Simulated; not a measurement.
# Ge2Sb2Te: from a guess to a relaxed structure, part 2 of 3

Where does this trial cell of Ge2Sb2Te go when cell and atoms are let free?

DFT PBE, scalar-relativistic, plane waves, PAW. Earlier steps stand in the parts before.

### 3 A loose first relaxation

File input.yaml:

```yaml
crystal:
  lattice:
    - [0.0, 3.06195063, 6.74959692]
    - [3.02857723, 0.0, 6.74959692]
    - [3.02857723, 3.06195063, 0.0]
  atoms:
    - { symbol: Ge, position: [0.3612, 0.3612, 0.6388] }
    - { symbol: Ge, position: [0.6388, 0.6388, 0.3612] }
    - { symbol: Sb, position: [0.75, 0.75, 0.75] }
    - { symbol: Sb, position: [0.25, 0.25, 0.25] }
    - { symbol: Te, position: [0.0, 0.0, 0.0] }
basis:
  ecutwfc: 420
kpoints:
  mp_grid: { grid: [4, 4, 4] }
hamiltonian:
  xc: pbe
scf:
  occupations: { method: gaussian, width: 0.1 }
  lower_state_search: "off"
output:
  forces: true
  stress: true
  eigenvalues: true
relax:
  adjacent_minimum: "off"
  f_tol: 0.04
  max_steps: 70
  cell: { stress_tol: 0.4 }
```

On the command line:

```
dft run input.yaml --threads 1 --pin off --max-ram 2560MiB --backend cpu --events-out ev --progress --plain --runs-dir out
```

The program printed:

```text
Warning: RAYON_NUM_THREADS=1 ignored (pool sized by the plan → 1); use --threads N
Engine: dft, x86_64-unknown-linux-gnu
Pseudopotentials: kind: paw
Pseudopotential: Ge, paw, valence charge 14, recommended cutoff 420 eV (normal), Ge.paw
Pseudopotential: Sb, paw, valence charge 15, recommended cutoff 420 eV (normal), Sb.paw
Pseudopotential: Te, paw, valence charge 16, recommended cutoff 420 eV (normal), Te.paw
Functional definition: PBE
  parameter kappa = 0.804
  parameter beta = 0.06672455060314922
  exchange = pbe_x(kappa = kappa, mu = beta*pi^2/3)
  correlation = pbe_c(beta = beta)
Crystal: 5 atoms, lattice volume = 125.183 Å³
Basis set: ecut = 420 eV, 2443 PW (Γ), exchange–correlation on 100×100×60 points (8 copies of the dense FFT grid, shifted against one another)
Bands: 45, of which v1, the nominal top of the filled ones, is band 37 counted from 1 (36 counted from 0)
Symmetry: 8 space group operations
Space group: Fmmm (ITA 69), of the structure as read, at distance tolerance 5.0e-5 Å
k-points: 18 of 64
Non-local potential: Ge, projectors of the file, l = 0: 2, l = 1: 2, l = 2: 3, l = 3: 1
Non-local potential: Sb, projectors of the file, l = 0: 2, l = 1: 2, l = 2: 2, l = 3: 2
Non-local potential: Te, projectors of the file, l = 0: 2, l = 1: 2, l = 2: 2, l = 3: 2
PAW form: soft (Blöchl's): semilocal exchange-correlation on the pseudo side does not see the compensation charge
PAW one-centre angular grid: Ge, 590 points (default); XC on 64 Gauss nodes
PAW one-centre angular grid: Sb, 590 points (default); XC on 64 Gauss nodes
PAW one-centre angular grid: Te, 590 points (default); XC on 64 Gauss nodes
Initial density: superposition of atomic densities (neutral atoms: chi_scale 0, normalization atom), corrected by the library's trained network
Initial wavefunctions: pseudopotential atomic-orbital guess
Functional: x = pbe(κ = 0.804, μ = 0.2195149727645171), c = pbe(β = 0.06672455060314922)
SCF iter   1: F=—  HF=-28535.284763 eV  |F-HF|=—  |Δ(HF+E_count)|=         —  Δρ=4.06e-3  dr2=4.78e-2  ethr=1.77e-3  ⟨swp⟩=8.6  Hψ=3390  notcnv=0  defer=1
preconditioner: auto → Kerker (q_TF=auto, 2.499 Å⁻¹)  [metal: Δε(μ)=0.019 eV  Ē_g=8.686 eV  σ=0.100 eV  W_gap=0.11  n_scr=32 (ndim 8)  ℏωp=16.3 eV  f_vac=0.000  D(μ)=4.36/eV (n_scr^D=32)]
SCF iter   2: F=—  HF=-28535.275361 eV  |F-HF|=—  |Δ(HF+E_count)|=   9.40e-3  Δρ=2.06e-3  dr2=9.20e-3  ethr=6.46e-5  ⟨swp⟩=2.0  Hψ=1620  notcnv=0  defer=1
SCF iter   3: F=—  HF=-28535.274061 eV  |F-HF|=—  |Δ(HF+E_count)|=   1.30e-3  Δρ=7.12e-4  dr2=9.23e-4  ethr=1.24e-5  ⟨swp⟩=2.9  Hψ=1157  notcnv=0  defer=1
SCF iter   4: F=—  HF=-28535.273934 eV  |F-HF|=—  |Δ(HF+E_count)|=   1.27e-4  Δρ=3.33e-4  dr2=1.98e-4  ethr=1.25e-6  ⟨swp⟩=2.0  Hψ=1171  notcnv=0  defer=1
SCF iter   5: F=—  HF=-28535.273946 eV  |F-HF|=—  |Δ(HF+E_count)|=   1.25e-5  Δρ=1.53e-4  dr2=4.35e-5  ethr=2.68e-7  ⟨swp⟩=2.0  Hψ=1174  notcnv=0  defer=1
SCF iter   6: F=—  HF=-28535.273958 eV  |F-HF|=—  |Δ(HF+E_count)|=   1.18e-5  Δρ=5.36e-5  dr2=4.68e-6  ethr=5.88e-8  ⟨swp⟩=2.0  Hψ=1170  notcnv=0  defer=1
SCF iter   7: F=—  HF=-28535.273960 eV  |F-HF|=—  |Δ(HF+E_count)|=   1.77e-6  Δρ=1.48e-5  dr2=3.99e-7  ethr=6.32e-9  ⟨swp⟩=2.0  Hψ=1178  notcnv=0  defer=1
SCF iter   8: F=-28535.273960 eV  HF=-28535.273960 eV  |F-HF|=5.82e-10  |Δ(HF+E_count)|=   9.47e-8  Δρ=5.30e-6  dr2=3.36e-8  ethr=1.35e-10  ⟨swp⟩=9.9  Hψ=3575  notcnv=0
SCF 1 converged in 8 iterations: F = -28535.273960 eV  dr2 = 3.36e-8
relax step   1: F+E_penalty+E_count = -28535.27396000 eV  Δ(F+E_penalty+E_count) = +0.000e0 eV  max|allowed force component| = 3.560e0 eV/Å  Δτ_max = 0.0000 Å  P = +15.220 GPa  Ω = 125.183 Å³  (8 SCF iters, dr2 threshold 1.00e-7 eV, accepted)
Crystal: 5 atoms, lattice volume = 135.347 Å³
Basis set: ecut = 420 eV, 2687 PW (Γ), exchange–correlation on 100×100×60 points (8 copies of the dense FFT grid, shifted against one another)
Initial density: handed on by an earlier stage of this run
Initial wavefunctions: those handed on with the density
iter 1 solved again at ethr=3.40e-4 eV; its pass at ethr=3.10e-3 eV (dr2=2.52e-1 eV) is discarded
SCF iter   1: F=—  HF=-28536.876551 eV  |F-HF|=—  |Δ(HF+E_count)|=         —  Δρ=7.90e-3  dr2=2.48e-1  ethr=3.40e-4  ⟨swp⟩=1.0  Hψ=4402  notcnv=0
preconditioner: auto → Kerker (q_TF=auto, 2.467 Å⁻¹)  [metal: Δε(μ)=0.020 eV  Ē_g=8.036 eV  σ=0.100 eV  W_gap=0.11  n_scr=32 (ndim 8)  ℏωp=15.6 eV  f_vac=0.000  D(μ)=5.69/eV (n_scr^D=48)]
SCF iter   2: F=—  HF=-28536.851892 eV  |F-HF|=—  |Δ(HF+E_count)|=   2.47e-2  Δρ=4.28e-3  dr2=5.78e-2  ethr=3.35e-4  ⟨swp⟩=1.0  Hψ=810  notcnv=0
SCF iter   3: F=—  HF=-28536.843970 eV  |F-HF|=—  |Δ(HF+E_count)|=   7.92e-3  Δρ=1.24e-3  dr2=3.46e-3  ethr=7.81e-5  ⟨swp⟩=1.5  Hψ=825  notcnv=0
SCF iter   4: F=—  HF=-28536.843713 eV  |F-HF|=—  |Δ(HF+E_count)|=   2.57e-4  Δρ=5.17e-4  dr2=5.63e-4  ethr=4.67e-6  ⟨swp⟩=2.0  Hψ=1207  notcnv=0
SCF iter   5: F=—  HF=-28536.843553 eV  |F-HF|=—  |Δ(HF+E_count)|=   1.59e-4  Δρ=2.21e-4  dr2=9.91e-5  ethr=7.61e-7  ⟨swp⟩=2.0  Hψ=1182  notcnv=0
SCF iter   6: F=—  HF=-28536.843549 eV  |F-HF|=—  |Δ(HF+E_count)|=   4.32e-6  Δρ=1.03e-4  dr2=1.61e-5  ethr=1.34e-7  ⟨swp⟩=2.0  Hψ=1203  notcnv=0
SCF iter   7: F=—  HF=-28536.843557 eV  |F-HF|=—  |Δ(HF+E_count)|=   7.56e-6  Δρ=2.26e-5  dr2=1.37e-6  ethr=2.17e-8  ⟨swp⟩=2.0  Hψ=1024  notcnv=0
SCF iter   8: F=-28536.843557 eV  HF=-28536.843557 eV  |F-HF|=5.43e-8  |Δ(HF+E_count)|=   5.34e-7  Δρ=6.02e-6  dr2=1.50e-7  ethr=6.76e-10  ⟨swp⟩=6.6  Hψ=3412  notcnv=0
SCF 2 converged in 8 iterations: F = -28536.843557 eV  dr2 = 1.50e-7
relax step   2: F+E_penalty+E_count = -28536.84355702 eV  Δ(F+E_penalty+E_count) = -1.570e0 eV  max|allowed force component| = 1.497e0 eV/Å  Δτ_max = 0.1983 Å  P = +3.680 GPa  Ω = 135.347 Å³  energy of the carried Pulay correction = -2.351e-3 eV  (8 SCF iters, dr2 threshold 5.00e-7 eV, accepted)
Crystal: 5 atoms, lattice volume = 134.852 Å³
Basis set: ecut = 420 eV, 2663 PW (Γ), exchange–correlation on 100×100×60 points (8 copies of the dense FFT grid, shifted against one another)
iter 1 solved again at ethr=7.15e-5 eV; its pass at ethr=3.10e-3 eV (dr2=5.29e-2 eV) is discarded
SCF iter   1: F=—  HF=-28537.326111 eV  |F-HF|=—  |Δ(HF+E_count)|=         —  Δρ=4.73e-3  dr2=4.99e-2  ethr=7.15e-5  ⟨swp⟩=1.5  Hψ=4084  notcnv=0
preconditioner: auto → Resta (q_TF=auto, 2.469 Å⁻¹)  ε∞=5.0  [insulator: Δε(μ)=0.148 eV  Ē_g=7.864 eV  σ=0.100 eV  W_gap=0.58  n_scr=32 (ndim 8)  ℏωp=15.7 eV  f_vac=0.000  D(μ)=3.56/eV (n_scr^D=28)  ε∞_Penn≈5.0]
SCF iter   2: F=—  HF=-28537.321317 eV  |F-HF|=—  |Δ(HF+E_count)|=   4.79e-3  Δρ=2.55e-3  dr2=6.83e-3  ethr=6.74e-5  ⟨swp⟩=1.7  Hψ=834  notcnv=0
preconditioner: auto → Kerker (q_TF=auto, 2.469 Å⁻¹)  [metal: Δε(μ)=0.104 eV  Ē_g=7.854 eV  σ=0.100 eV  W_gap=0.47  n_scr=32 (ndim 8)  ℏωp=15.7 eV  f_vac=0.000  D(μ)=3.91/eV (n_scr^D=32)]
SCF iter   3: F=—  HF=-28537.321648 eV  |F-HF|=—  |Δ(HF+E_count)|=   3.31e-4  Δρ=1.14e-3  dr2=1.89e-3  ethr=9.23e-6  ⟨swp⟩=1.2  Hψ=814  notcnv=0
SCF iter   4: F=—  HF=-28537.321762 eV  |F-HF|=—  |Δ(HF+E_count)|=   1.14e-4  Δρ=3.24e-4  dr2=2.46e-4  ethr=2.55e-6  ⟨swp⟩=2.0  Hψ=1166  notcnv=0
SCF iter   5: F=—  HF=-28537.321659 eV  |F-HF|=—  |Δ(HF+E_count)|=   1.03e-4  Δρ=1.44e-4  dr2=5.10e-5  ethr=3.33e-7  ⟨swp⟩=2.0  Hψ=1192  notcnv=0
SCF iter   6: F=—  HF=-28537.321661 eV  |F-HF|=—  |Δ(HF+E_count)|=   1.94e-6  Δρ=6.81e-5  dr2=1.27e-5  ethr=6.89e-8  ⟨swp⟩=2.0  Hψ=1167  notcnv=0
SCF iter   7: F=—  HF=-28537.321662 eV  |F-HF|=—  |Δ(HF+E_count)|=   8.24e-7  Δρ=2.06e-5  dr2=1.01e-6  ethr=1.72e-8  ⟨swp⟩=2.0  Hψ=1023  notcnv=0
SCF iter   8: F=-28537.321662 eV  HF=-28537.321662 eV  |F-HF|=4.39e-9  |Δ(HF+E_count)|=   1.31e-7  Δρ=4.57e-6  dr2=3.73e-8  ethr=6.76e-10  ⟨swp⟩=6.1  Hψ=3062  notcnv=0
SCF 3 converged in 8 iterations: F = -28537.321662 eV  dr2 = 3.73e-8
relax step   3: F+E_penalty+E_count = -28537.32166204 eV  Δ(F+E_penalty+E_count) = -4.781e-1 eV  max|allowed force component| = 7.651e-1 eV/Å  Δτ_max = 0.1953 Å  P = +0.982 GPa  Ω = 134.852 Å³  energy of the carried Pulay correction = -2.241e-3 eV  (8 SCF iters, dr2 threshold 5.00e-7 eV, accepted)
[... from here on, the SCF cycles and remarks between the steps are left out ...]
relax step   4: F+E_penalty+E_count = -28537.39425936 eV  Δ(F+E_penalty+E_count) = -7.260e-2 eV  max|allowed force component| = 4.936e-1 eV/Å  Δτ_max = 0.0519 Å  P = -0.346 GPa  Ω = 137.520 Å³  energy of the carried Pulay correction = -2.830e-3 eV  (6 SCF iters, dr2 threshold 5.00e-7 eV, accepted)
relax step   5: F+E_penalty+E_count = -28537.59541555 eV  Δ(F+E_penalty+E_count) = -2.012e-1 eV  max|allowed force component| = 5.720e-2 eV/Å  Δτ_max = 0.1493 Å  P = -2.042 GPa  Ω = 139.759 Å³  energy of the carried Pulay correction = -3.316e-3 eV  (7 SCF iters, dr2 threshold 5.00e-7 eV, accepted)
relax step   6: F+E_penalty+E_count = -28537.66695973 eV  Δ(F+E_penalty+E_count) = -7.154e-2 eV  max|allowed force component| = 8.589e-1 eV/Å  Δτ_max = 0.1532 Å  P = -1.322 GPa  Ω = 138.269 Å³  energy of the carried Pulay correction = -2.994e-3 eV  (7 SCF iters, dr2 threshold 5.00e-7 eV, accepted)
relax step   7: F+E_penalty+E_count = -28537.74529191 eV  Δ(F+E_penalty+E_count) = -7.833e-2 eV  max|allowed force component| = 4.644e-1 eV/Å  Δτ_max = 0.0353 Å  P = -1.002 GPa  Ω = 136.686 Å³  energy of the carried Pulay correction = -2.647e-3 eV  (6 SCF iters, dr2 threshold 5.00e-7 eV, accepted)
relax step   8: F+E_penalty+E_count = -28537.77217530 eV  Δ(F+E_penalty+E_count) = -2.688e-2 eV  max|allowed force component| = 1.979e-1 eV/Å  Δτ_max = 0.0798 Å  P = -1.368 GPa  Ω = 137.440 Å³  energy of the carried Pulay correction = -2.813e-3 eV  (7 SCF iters, dr2 threshold 5.00e-7 eV, accepted)
relax step   9: F+E_penalty+E_count = -28537.79772564 eV  Δ(F+E_penalty+E_count) = -2.555e-2 eV  max|allowed force component| = 2.930e-2 eV/Å  Δτ_max = 0.0257 Å  P = -0.274 GPa  Ω = 134.405 Å³  energy of the carried Pulay correction = -2.141e-3 eV  (7 SCF iters, dr2 threshold 5.00e-7 eV, accepted)
relax step  10: F+E_penalty+E_count = -28537.79914592 eV  Δ(F+E_penalty+E_count) = -1.420e-3 eV  max|allowed force component| = 2.244e-2 eV/Å  Δτ_max = 0.0049 Å  P = +0.053 GPa  Ω = 133.614 Å³  energy of the carried Pulay correction = -1.963e-3 eV  (4 SCF iters, dr2 threshold 5.00e-7 eV, accepted)
Basis set: ecut = 420 eV, 2589 PW (Γ), exchange–correlation on 120×120×60 points (8 copies of the dense FFT grid, shifted against one another)
Initial wavefunctions: pseudopotential atomic-orbital guess (no wavefunctions were taken with the density)
iter 1 solved again at ethr=5.46e-7 eV; its pass at ethr=3.10e-3 eV (dr2=4.04e-4 eV) is discarded
SCF iter   1: F=—  HF=-28537.784602 eV  |F-HF|=—  |Δ(HF+E_count)|=         —  Δρ=1.79e-3  dr2=1.12e-4  ethr=5.46e-7  ⟨swp⟩=3.1  Hψ=5145  notcnv=0
preconditioner: auto → Resta (q_TF=auto, 2.472 Å⁻¹)  ε∞=4.9  [insulator: Δε(μ)=0.151 eV  Ē_g=8.001 eV  σ=0.100 eV  W_gap=0.51  n_scr=32 (ndim 8)  ℏωp=15.7 eV  f_vac=0.000  D(μ)=1.38/eV (n_scr^D=2)  ε∞_Penn≈4.9]
SCF iter   2: F=—  HF=-28537.800502 eV  |F-HF|=—  |Δ(HF+E_count)|=   1.59e-2  Δρ=9.05e-4  dr2=2.85e-5  ethr=1.52e-7  ⟨swp⟩=2.0  Hψ=1116  notcnv=0
SCF iter   3: F=—  HF=-28537.805821 eV  |F-HF|=—  |Δ(HF+E_count)|=   5.32e-3  Δρ=9.62e-5  dr2=8.40e-7  ethr=3.85e-8  ⟨swp⟩=2.0  Hψ=1020  notcnv=0
SCF iter   4: F=—  HF=-28537.805885 eV  |F-HF|=—  |Δ(HF+E_count)|=   6.42e-5  Δρ=7.32e-6  dr2=7.40e-8  ethr=1.14e-9  ⟨swp⟩=2.0  Hψ=1211  notcnv=0
SCF iter   5: F=—  HF=-28537.805885 eV  |F-HF|=—  |Δ(HF+E_count)|=   1.73e-9  Δρ=2.75e-6  dr2=9.77e-9  ethr=1.00e-10  ⟨swp⟩=2.0  Hψ=1204  notcnv=0
SCF iter   6: F=-28537.805885 eV  HF=-28537.805885 eV  |F-HF|=2.91e-11  |Δ(HF+E_count)|=   4.79e-9  Δρ=7.82e-7  dr2=1.15e-9  ethr=4.32e-12  ⟨swp⟩=5.1  Hψ=2943  notcnv=0
SCF 11 converged in 6 iterations: F = -28537.805885 eV  dr2 = 1.15e-9
relax step  11: F+E_penalty+E_count = -28537.80588496 eV  Δ(F+E_penalty+E_count) = -6.739e-3 eV  max|allowed force component| = 2.232e-2 eV/Å  Δτ_max = 0.0000 Å  P = +0.152 GPa  Ω = 133.614 Å³  stress off target by 3.15e-1 GPa  SCF on the basis re-selected at this cell (its energy is not comparable with the rows above)  (6 SCF iters)
basis re-selected at this cell: Δ(F+E_penalty+E_count) = -6.739e-3 eV, ΔP = +0.099 GPa vs the last step (what re-selecting the basis moved, of the pressure what is left beyond the Pulay correction that the steps carried, after the strain that the cell walked since its last selection, with what the two solves' SCF thresholds leave and, on support functions, any second-order correction that the steps lacked; it is no measure of the basis error at this ecutwfc). The dense FFT grid was sized anew with the basis: this SCF ran on 60×60×30 points, the steps before it on 50×50×30, so part of this shift can come from that change (see relax.cell in the input reference). This SCF's stress stands 3.15e-1 GPa from its target on what of the cell is left free (relax.cell.stress_tol is 4.00e-1 GPa) and its largest allowed force component is 2.23e-2 eV/Å (relax.f_tol is 4.00e-2 eV/Å): within both
SCF converged after 6 iterations
Free energy (F): -28537.805885 eV
Harris-Foulkes:  -28537.805885 eV  (|F-HF|=2.91e-11)
Internal energy: -28537.798961 eV  (E = F + TS)
E sigma→0 (E₀):  -28537.802423 eV
Entropy (-TS):   -0.006924 eV (-1.385 meV/atom)
Fermi energy:    9.808919 eV
--- Per-component energies (eV) ---
  E_band       = -855.017550
  E_kinetic    = 811.216583
  E_local      = -8890.294435  (includes V_loc(G=0)·N_el)
  E_nonlocal   = 1241.333735
  E_hartree    = 4190.818037
  E_xc         = -550.935650
  E_vxc        = -423.601329  (∫ρ·V_xc dr)
  E_paw        = -17842.259324  (= ΣΔE_a)
  E_vpaw       = -1975.310262  (= ΣTr[D̂ρ^β])
  E_aug_tail   = 0.000446  (compensation charges beyond the density's cutoff)
  E_ewald      = -7497.678353
  E_smearing   = -0.006924  (= −TS)
  E_closure    = -0.000000  (closes the sum)
  Σ components = -28537.805885   (vs F -28537.805885, Δ=0.00e0)
--- Forces (eV/Å), atoms counted from 1 ---
  atom   1  Ge     0.00000000     0.00000000     0.02231732
  atom   2  Ge    -0.00000000    -0.00000000    -0.02231732
  atom   3  Sb    -0.00000000     0.00000000     0.00000000
  atom   4  Sb     0.00000000    -0.00000000     0.00000000
  atom   5  Te     0.00000000     0.00000000     0.00000000
  max |Σ_I F_I| component: 3.47e-18 eV/Å
--- Stress (GPa, compression-positive) ---
       -0.158411       0.000000      -0.000000
        0.000000       0.299586       0.000000
       -0.000000       0.000000       0.315020
  P = ⅓ Tr σ = 0.1521 GPa (1.521 kbar)
--- Band table (eV; the first three rows and the last of 18) ---
  k-point 0: bands = ["-26.9619", "-26.9595", "-26.9244", "-26.9237", "-26.9135", "-19.6562", "-19.5427", "-19.4909", "-19.4590", "-19.4566", "-19.3869", "-19.3862", "-19.3837", "-19.3526", "-19.2821", "-15.2595", "-15.2417", "-15.2381", "-15.2376", "-15.2343", "-15.2304", "-15.2300", "-15.1966", "-15.1962", "-15.1641", "-3.0365", "-1.6898", "1.2729", "2.7676", "4.1892", "6.3349", "6.3784", "7.3199", "7.3560", "8.0208", "8.7088", "9.1415", "10.7434", "11.9210", "11.9270", "12.3079", "12.3634", "12.6267", "14.4136", "14.7349"]
  k-point 1: bands = ["-26.9612", "-26.9598", "-26.9245", "-26.9238", "-26.9132", "-19.6038", "-19.5173", "-19.4695", "-19.4489", "-19.4467", "-19.4047", "-19.3979", "-19.3969", "-19.3717", "-19.3394", "-15.2591", "-15.2406", "-15.2386", "-15.2367", "-15.2346", "-15.2311", "-15.2301", "-15.1969", "-15.1962", "-15.1637", "-2.5000", "-1.3659", "1.3014", "1.9576", "2.3287", "6.9366", "7.0923", "7.2505", "7.9063", "7.9842", "8.6905", "9.2007", "10.7440", "10.8853", "11.7589", "12.0350", "12.2703", "12.6145", "13.1514", "14.1279"]
  k-point 2: bands = ["-26.9605", "-26.9600", "-26.9247", "-26.9238", "-26.9129", "-19.4741", "-19.4741", "-19.4590", "-19.4590", "-19.4241", "-19.4241", "-19.4220", "-19.4220", "-19.4192", "-19.4192", "-15.2587", "-15.2395", "-15.2392", "-15.2357", "-15.2349", "-15.2319", "-15.2301", "-15.1972", "-15.1962", "-15.1633", "-1.1686", "-0.8473", "-0.5477", "0.8214", "2.8996", "5.7975", "7.4432", "7.9159", "8.5456", "8.6116", "9.0653", "9.2553", "9.8156", "10.1947", "10.5115", "10.9996", "11.5460", "12.1470", "14.2318", "14.4558"]
  k-point 17: bands = ["-26.9619", "-26.9595", "-26.9244", "-26.9237", "-26.9134", "-19.6562", "-19.5427", "-19.4909", "-19.4590", "-19.4566", "-19.3869", "-19.3862", "-19.3837", "-19.3526", "-19.2821", "-15.2592", "-15.2416", "-15.2381", "-15.2377", "-15.2343", "-15.2307", "-15.2303", "-15.1963", "-15.1959", "-15.1643", "-2.7354", "-2.2667", "2.0091", "2.9219", "4.1862", "5.7186", "6.1409", "6.1683", "7.8211", "7.8379", "8.8404", "10.7068", "10.7131", "10.8982", "10.9636", "13.2566", "13.3235", "13.4484", "14.2620", "14.4036"]
--- Relaxed structure (10 steps of the walk, 10 accepted, 1 SCFs on fresh bases) ---
  F+E_penalty+E_count = -28537.80588496 eV   max|allowed force component| = 2.232e-2 eV/Å   (the final SCF, on the basis selected at the relaxed cell)
  cell:  # Å, volume = 133.6142 Å³
    - [-5.99943780194877e-34, 2.9651177972849316, 7.572449919265457]
    - [2.975391514159334, 3.38284947649535e-17, 7.572449919265457]
    - [2.975391514159334, 2.9651177972849316, 1.5346276538466414e-17]
  atoms:
    - { symbol: Ge, position: [0.40961647217429653, 0.40961647217429653, 0.5903835278257034] }
    - { symbol: Ge, position: [0.5903835278257035, 0.5903835278257035, 0.4096164721742964] }
    - { symbol: Sb, position: [0.7499999999999997, 0.7500000000000001, 0.7499999999999999] }
    - { symbol: Sb, position: [0.24999999999999997, 0.24999999999999997, 0.24999999999999997] }
    - { symbol: Te, position: [1.233654806854551e-18, 1.233654806854551e-18, -1.233654806854551e-18] }
```

Run time: 2.9 min. Hardware: 1 thread of AMD EPYC (Zen 3), shared host; peak memory 0.52 GiB.

Relaxation path:

```
step  E - E(step 1) (eV/cell)  largest force component (eV/Å)  pressure (GPa)  volume (Å³)
   1                   0.0000                          3.5603           15.22       125.18
   2                  -1.5696                          1.4965            3.68       135.35
   3                  -2.0477                          0.7651            0.98       134.85
   4                  -2.1203                          0.4936           -0.35       137.52
   5                  -2.3215                          0.0572           -2.04       139.76
   6                  -2.3930                          0.8589           -1.32       138.27
   7                  -2.4713                          0.4644           -1.00       136.69
   8                  -2.4982                          0.1979           -1.37       137.44
   9                  -2.5238                          0.0293           -0.27       134.41
  10                  -2.5252                          0.0224            0.05       133.61
  11                  -2.5319                          0.0223            0.15       133.61
```

Step 1 is the start. Step 11 repeats the geometry before it on a plane-wave basis chosen anew for that cell, so its energy need not be comparable with the rows above.

Lengths and angles in the start's conventional setting:

|  | before | after | change |
| --- | --- | --- | --- |
| a (Å) | 6.057 | 5.951 | -1.8 % |
| b (Å) | 6.124 | 5.930 | -3.2 % |
| c (Å) | 13.499 | 15.145 | +12.2 % |
| volume (Å³/atom) | 25.04 | 26.72 | +6.7 % |
| shortest distance (Å) | 2.625 | 2.738 | +4.3 % |
| space group (0.01 Å) | Fmmm | Fmmm | same |

Forces and stress were held to the start's 8 operations: a distortion of lower symmetry was not tested.

(Part 2 of 3 ends here.)
